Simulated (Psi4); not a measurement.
# C3H9Sb (trimethylantimony) at BHLYP/def2-SVP (core potential)

Aim: the energy change on altering one bond length of C3H9Sb (trimethylantimony) at BHLYP/def2-SVP (core potential), from 2 runs. 

Program for the calculation: Psi4 1.11.

## Step 1: The structure to begin with

C3H9Sb has 13 atoms, charge 0, and is taken as a singlet. As SMILES, `C[Sb](C)C`. The shape is that of a PBE0-D4/def2-TZVP optimisation.

Bond lengths: C1–Sb2 2.157 Å, Sb2–C3 2.157 Å, Sb2–C4 2.157 Å, C1–H5 1.091 Å, C1–H6 1.091 Å, C1–H7 1.091 Å, C3–H8 1.091 Å, C3–H9 1.091 Å, C3–H10 1.091 Å, C4–H11 1.091 Å, C4–H12 1.091 Å, C4–H13 1.091 Å. Some angles: C1–Sb2–C3 94.6°, C1–Sb2–C4 94.6°, C3–Sb2–C4 94.6°, Sb2–C1–H5 109.7°, Sb2–C1–H6 110.0°, Sb2–C1–H7 109.7°, Sb2–C3–H8 110.0°, Sb2–C3–H9 109.7°, Sb2–C3–H10 109.7°, Sb2–C4–H11 109.7°.

## Step 2: The energy at BHLYP/def2-SVP (core potential)

c3h9sb_ase.py reads:

```python
import numpy as np
from ase.calculators.psi4 import Psi4
from ase import Atoms

a = Atoms(['C', 'Sb', 'C', 'C', 'H', 'H', 'H', 'H', 'H', 'H', 'H', 'H', 'H'], positions=[
    [-0.627060, 1.613630, -0.596750],
    [0.652600, -0.078480, -0.986730],
    [1.547960, -0.074710, 0.975700],
    [-0.846730, -1.547890, -0.491030],
    [-0.031480, 2.527050, -0.572700],
    [-1.133390, 1.486100, 0.361170],
    [-1.370260, 1.702910, -1.390050],
    [0.772940, 0.002250, 1.739680],
    [2.112440, -0.996110, 1.124100],
    [2.230910, 0.770880, 1.066340],
    [-0.382820, -2.531060, -0.402650],
    [-1.598280, -1.586820, -1.280530],
    [-1.326820, -1.287750, 0.453470],
])
calc = Psi4(atoms=a, method='bhhlyp', basis='def2-SVP', memory='2200MB', num_threads=1, charge=0, multiplicity=1, label='calc')
calc.psi4.set_options({'puream': True, 'e_convergence': 1e-09, 'd_convergence': 1e-08, 'scf_type': 'pk', 'dft_radial_points': 99, 'dft_spherical_points': 590})
a.calc = calc

print(f'energy: {a.get_potential_energy():.6f} eV')
```

Run with:

```console
$ python c3h9sb_ase.py
```

calc.dat:

```text
[...]
    !!!  WARNING: ECP capability is in beta. Please check occupations closely.  !!!
[...]
  Running in c1 symmetry.
[...]
  Nuclear repulsion =  208.560504581022741
[...]
  Multiplicity = 1
[...]
  Nalpha       = 25
  Nbeta        = 25
[...]
    Number of basis functions: 113
[...]
   @RKS iter   1:  -359.30505255134301   -1.95529e+00   7.72457e-03 DIIS/ADIIS
[...]
   @RKS iter  11:  -359.73151719036423   -2.04636e-12   2.02407e-09 DIIS
[...]
    Orbital Energies [Eh]
    ---------------------
    Doubly Occupied:
       1A    -10.581921     2A    -10.581920     3A    -10.581890
       4A     -6.003249     5A     -4.172257     6A     -4.172257
       7A     -4.166053     8A     -1.407882     9A     -1.407881
      10A     -1.401958    11A     -1.401957    12A     -1.398685
      13A     -0.808986    14A     -0.766337    15A     -0.766331
      16A     -0.566895    17A     -0.484607    18A     -0.473248
      19A     -0.473228    20A     -0.457751    21A     -0.457733
      22A     -0.452699    23A     -0.340030    24A     -0.340023
      25A     -0.264926
[...]
  @RKS Final Energy:  -359.73151719036423
   => Energetics <=
    Nuclear Repulsion Energy =            208.5605045810227409
    One-Electron Energy =                -994.2453672944072878
    Two-Electron Energy =                 446.2713340190025519
    DFT Exchange-Correlation Energy =     -20.3179884959822346
    Empirical Dispersion Energy =           0.0000000000000000
    VV10 Nonlocal Energy =                  0.0000000000000000
    Total Energy =                       -359.7315171903642295
[...]
 Multipole Moments:
 ------------------------------------------------------------------------------------
     Multipole            Electronic (a.u.)      Nuclear  (a.u.)        Total (a.u.)
 ------------------------------------------------------------------------------------
 L = 1.  Multiply by 2.5417464519 to convert [e a0] to [Debye]
 Dipole X            :         17.0477944          -17.1751819           -0.1273875
 Dipole Y            :         -2.0500034            2.0652837            0.0152802
 Dipole Z            :        -25.7764438           25.9690968            0.1926530
 Magnitude           :                                                    0.2314654
[...]
```

On the terminal:

```text
energy: -9788.793179 eV
```

It took 29 s on 1 thread of Intel Xeon Platinum 8488C (Sapphire Rapids), shared host; peak memory 0.88 GiB.

## Step 3: The distorted shape, same level

job.in reads:

```
memory 2200 MB

molecule mol {
  C     -0.402168     1.834035    -0.671103
  Sb     0.877492     0.141925    -1.061083
  C      1.772852     0.145695     0.901347
  C     -0.846730    -1.547890    -0.491030
  H      0.193412     2.747455    -0.647053
  H     -0.908498     1.706505     0.286817
  H     -1.145368     1.923315    -1.464403
  H      0.997832     0.222655     1.665327
  H      2.337332    -0.775705     1.049747
  H      2.455802     0.991285     0.991987
  H     -0.382820    -2.531060    -0.402650
  H     -1.598280    -1.586820    -1.280530
  H     -1.326820    -1.287750     0.453470
  units angstrom
  symmetry c1
  no_reorient
  no_com
}

set basis def2-SVP
set puream true
set e_convergence 1e-09
set d_convergence 1e-08
set scf_type pk
set dft_radial_points 99
set dft_spherical_points 590

e_tot, wfn = energy("bhhlyp", return_wfn=True)
oeprop(wfn, "MULLIKEN_CHARGES", "WIBERG_LOWDIN_INDICES", "QUADRUPOLE", title="BHHLYP")
```

Run with:

```console
$ psi4 -i job.in -o job.out -n 1
```

job.out (excerpt; [...] marks lines left out):

```text
[...]
    !!!  WARNING: ECP capability is in beta. Please check occupations closely.  !!!
[...]
  Running in c1 symmetry.
[...]
  Nuclear repulsion =  201.123291944105205
[...]
  Multiplicity = 1
[...]
  Nalpha       = 25
  Nbeta        = 25
[...]
    Number of basis functions: 113
[...]
   @RKS iter   1:  -359.27345154555036   -2.17507e+00   7.80410e-03 DIIS/ADIIS
[...]
   @RKS iter  12:  -359.71547615990335   -4.14957e-12   4.69525e-09 DIIS
[...]
  @RKS Final Energy:  -359.71547615990335
   => Energetics <=
    Nuclear Repulsion Energy =            201.1232919441052047
    One-Electron Energy =                -979.2986511436415640
    Two-Electron Energy =                 438.7433146211753865
    DFT Exchange-Correlation Energy =     -20.2834315815423203
    Empirical Dispersion Energy =           0.0000000000000000
    VV10 Nonlocal Energy =                  0.0000000000000000
    Total Energy =                       -359.7154761599033463
[...]
 Multipole Moments:
 ------------------------------------------------------------------------------------
     Multipole            Electronic (a.u.)      Nuclear  (a.u.)        Total (a.u.)
 ------------------------------------------------------------------------------------
 L = 1.  Multiply by 2.5417464519 to convert [e a0] to [Debye]
 Dipole X            :        -45.2151255           45.2563556            0.0412301
 Dipole Y            :        -13.5129658           13.7292288            0.2162630
 Dipole Z            :         48.0172540          -47.8420319            0.1752221
 Magnitude           :                                                    0.2813759
 L = 2.  Multiply by 1.3450342976 to convert [e a0^2] to [Debye ang]
 Quadrupole XX       :       -253.0329257          217.7131456          -35.3197801
 Quadrupole XY       :        -38.0517088           38.1669545            0.1152457
[...]
  Mulliken Charges: (a.u.)
   Center  Symbol    Alpha    Beta     Spin     Total
[...]
```

Run time: 29 s. Hardware: 1 thread of Intel Xeon Platinum 8488C (Sapphire Rapids), shared host; peak memory 0.86 GiB.

## Step 4: Results

Level: BHLYP/def2-SVP (core potential).

| quantity | value |
| --- | --- |
| first shape: total energy | -359.73152 Eh |
| first shape: dipole moment | 0.59 D |
| first shape: HOMO energy | -7.21 eV |
| first shape: LUMO energy | 1.50 eV |
| first shape: HOMO–LUMO gap | 8.71 eV |
| distorted shape: total energy | -359.71548 Eh |
| distorted shape: dipole moment | 0.72 D |
| distorted shape: HOMO energy | -7.24 eV |
| distorted shape: LUMO energy | 0.69 eV |
| distorted shape: HOMO–LUMO gap | 7.93 eV |
| energy change with the Sb2–C4 bond stretched from 2.157 to 2.481 Å | 0.436 eV |

With the Sb2–C4 bond stretched from 2.157 to 2.481 Å the energy rises by 0.44 eV (42.1 kJ/mol). The first shape isn't relaxed at this level, so the change isn't measured from a minimum.
